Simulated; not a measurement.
Predict the output of the script below (Python API).

`deck_c2h6f2ge.py`
```python
import dft as az
import numpy as np
import pandas as pd

DECK = """
crystal:
  periodic: [false, false, false]
  atoms:
    - { symbol: C, position_ang: [-0.2179, -1.2667, 0.6863] }
    - { symbol: C, position_ang: [0.5039, -0.4008, -0.3465] }
    - { symbol: F, position_ang: [0.3259, -0.9543, -1.6158] }
    - { symbol: F, position_ang: [1.9231, -0.3748, -0.0143] }
    - { symbol: Ge, position_ang: [-0.1559, 1.4268, -0.3966] }
    - { symbol: H, position_ang: [-0.1479, -0.7704, 1.6882] }
    - { symbol: H, position_ang: [0.1462, -2.2609, 0.6904] }
    - { symbol: H, position_ang: [-1.3066, -1.2274, 0.4044] }
    - { symbol: H, position_ang: [0.019, 2.0869, 1.0661] }
    - { symbol: H, position_ang: [0.6449, 2.2551, -1.3991] }
    - { symbol: H, position_ang: [-1.6694, 1.4295, -0.7426] }
basis:
  gaussian: { orbitals: def2-SVP }
hamiltonian:
  xc: hf
output:
  forces: true
accuracy: medium
scf:
  lower_state_search: full
"""

session = az.Session.from_yaml(DECK)
data = session.plan(threads=1).execute().report

for key in ("converged", "free_energy_ev", "reference_energy_ev", "n_frozen", "n_occupied", "n_virtual"):
    print(f"{key:22s} {data[key]}")
symbols = ["C", "C", "F", "F", "Ge", "H", "H", "H", "H", "H", "H"]
state = data["mean_field"]["state"]
print(f"mean field: {state['energy']['hartree']:.7f} Ha, <S^2> = {abs(state['spin_squared']):.4f}, stability: {state.get('stability', {}).get('kind')}")

print("forces (eV/A)")
for symbol, f in zip(symbols, data["forces_ev_ang"]):
    print(f"  {symbol:2s} {f[0]:9.4f} {f[1]:9.4f} {f[2]:9.4f}")
charges = data["charge_distribution"]
table = pd.DataFrame({"atom": symbols, "mulliken": charges["mulliken_charges_e"], "lowdin": charges["lowdin_charges_e"]})
print(table.round(3).to_string())
print("dipole (e A):", np.round(charges["dipole_moment_e_ang"], 4) + 0.0)
```

`python deck_c2h6f2ge.py` gives:
```text
converged              True
free_energy_ev         -64027.26012919467
reference_energy_ev    -64027.26012919467
n_frozen               0
n_occupied             [34, 34]
n_virtual              [84, 84]
mean field: -2352.9584105 Ha, <S^2> = 0.0000, stability: minimum
forces (eV/A)
  C    -1.2210    2.4322   -0.2295
  C     1.8308   -1.4696    0.1861
  F     0.9159    0.6155    1.9406
  F    -3.2650   -0.3013   -1.2557
  Ge   -0.2031    1.7565    0.9729
  H     0.2089   -0.7280   -0.8559
  H     0.3994   -1.0898    0.1019
  H     1.0812   -0.4294    0.2948
  H    -0.1211   -0.6121   -1.1197
  H    -0.0355   -0.0564   -0.0636
  H     0.4095   -0.1174    0.0280
   atom  mulliken  lowdin
0     C    -0.056   0.025
1     C     0.398  -0.040
2     F    -0.368  -0.012
3     F    -0.410  -0.080
4    Ge     0.560   0.244
5     H     0.068   0.025
6     H     0.068  -0.001
7     H     0.060   0.025
8     H    -0.110  -0.061
9     H    -0.099  -0.061
10    H    -0.110  -0.064
dipole (e A): [-0.4306  0.0817  0.2624]
```

These settings explore the input space; basis and method may be short of convergence. The geometry is a force-field or estimated start, not a minimum of this method, and the basis set is short of its limit. The Löwdin charges here are taken after orthogonalising the functions within each atom; they differ from plain Löwdin charges, and their signs can be unphysical. The whole script took 3.7 s on 1 thread of Arm Neoverse V1, on a shared host, peak memory 0.34 GiB.

(Lines on the test bed's own set-up are left out of the output.)
